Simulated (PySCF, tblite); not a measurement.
# C₇H₁₀ClOP: infrared bands and NMR shifts

Aim: predict the infrared bands and NMR shifts of C₇H₁₀ClOP (`CC(C)(C)c1oc(Cl)cp1`).

The runs use tblite 0.8.0 and PySCF 2.14.0, with density-fitted response routines of our own; the level of theory stands in each step. All values are computed, except where a source is named. Atoms count from 0, in the outputs and in this text.

**1. Starting geometry**

20 atoms, charge 0, multiplicity 1; geometry from: GFN2-xTB.

Bonds of the start (Å): C0–C1 1.53, C1–C2 1.53, C1–C3 1.53, C1–C4 1.50, C4–O5 1.35, O5–C6 1.33, C6–Cl7 1.71, C6–C8 1.35, C8–P9 1.77, P9–C4 1.72, C0–H10 1.09, C0–H11 1.09, C0–H12 1.09, C2–H13 1.09, C2–H14 1.09, C2–H15 1.09, C3–H16 1.09, C3–H17 1.09, C3–H18 1.09, C8–H19 1.07.

**2. Harmonic vibrations with GFN2-xTB**

What the job is given:

```
{"job": {"kind": "ir", "xc": "GFN2-xTB", "basis": "xTB"}, "charge": 0, "multiplicity": 1}
C     -1.451354    -0.930930    -0.750750
C     -0.779005     0.151514     0.103695
C     -1.371160     0.154019     1.511051
C     -0.975444     1.524509    -0.551486
C      0.692166    -0.146923     0.187665
O      1.366171    -0.180621    -0.981290
C      2.652937    -0.463723    -0.783075
Cl     3.622419    -0.533030    -2.192936
C      3.034839    -0.658417     0.500834
P      1.645053    -0.469721     1.579875
H     -1.300821    -1.910637    -0.302415
H     -2.519463    -0.741954    -0.822133
H     -1.030819    -0.939463    -1.753426
H     -2.431943     0.387290     1.470743
H     -1.245946    -0.820169     1.978977
H     -0.872853     0.897208     2.130153
H     -2.035813     1.754574    -0.621631
H     -0.489737     2.298076     0.039620
H     -0.550165     1.532600    -1.552071
H      4.035789    -0.893521     0.805564
```

**Question.** This job is followed by: GIAO PBE0/pcSseg-1 NMR shielding, non-relativistic, gas phase. Predict these results of the whole session: strongest single infrared mode (GFN2-xTB); zero-point energy (GFN2-xTB); 13C shifts against TMS (PBE0/pcSseg-1, means over atoms taken as alike); 1H shifts against TMS (PBE0/pcSseg-1, means over atoms taken as alike); 17O shifts against H2O (PBE0/pcSseg-1); 35Cl shifts against HCl (PBE0/pcSseg-1); 31P shifts against H3PO4 (PBE0/pcSseg-1).

The runs gave:

| quantity | value |
| --- | --- |
| strongest single infrared mode (GFN2-xTB) | 3045 cm⁻¹, 80 km/mol |
| zero-point energy (GFN2-xTB) | 96.9 kcal/mol |
| 13C shifts against TMS (PBE0/pcSseg-1, means over atoms taken as alike) | 221.1, 150.3, 126.5, 40.3, 31.2 ppm |
| 1H shifts against TMS (PBE0/pcSseg-1, means over atoms taken as alike) | 6.82, 1.40 ppm |
| 17O shifts against H2O (PBE0/pcSseg-1) | 359.2 ppm |
| 35Cl shifts against HCl (PBE0/pcSseg-1) | 240 ppm |
| 31P shifts against H3PO4 (PBE0/pcSseg-1) | 117.7 ppm |

**Reading.** No mode is imaginary among the 54: a minimum at this level. GFN2-xTB is a fitted tight-binding method: band positions and strengths are rough. Its intensities can rank the bands wrongly. At PBE0/pcSseg-1: The largest span, 546 ppm, is at Cl7, where the paramagnetic term is -435 ppm. NICS(1)zz of -21 ppm above the planar ring from C4 marks a diatropic (aromatic) ring current.

Time and hardware: one of the runs behind this, the PBE0/pcSseg-1 NMR shielding run (20 atoms in its input), needed 58 s on one thread (processor not recorded).
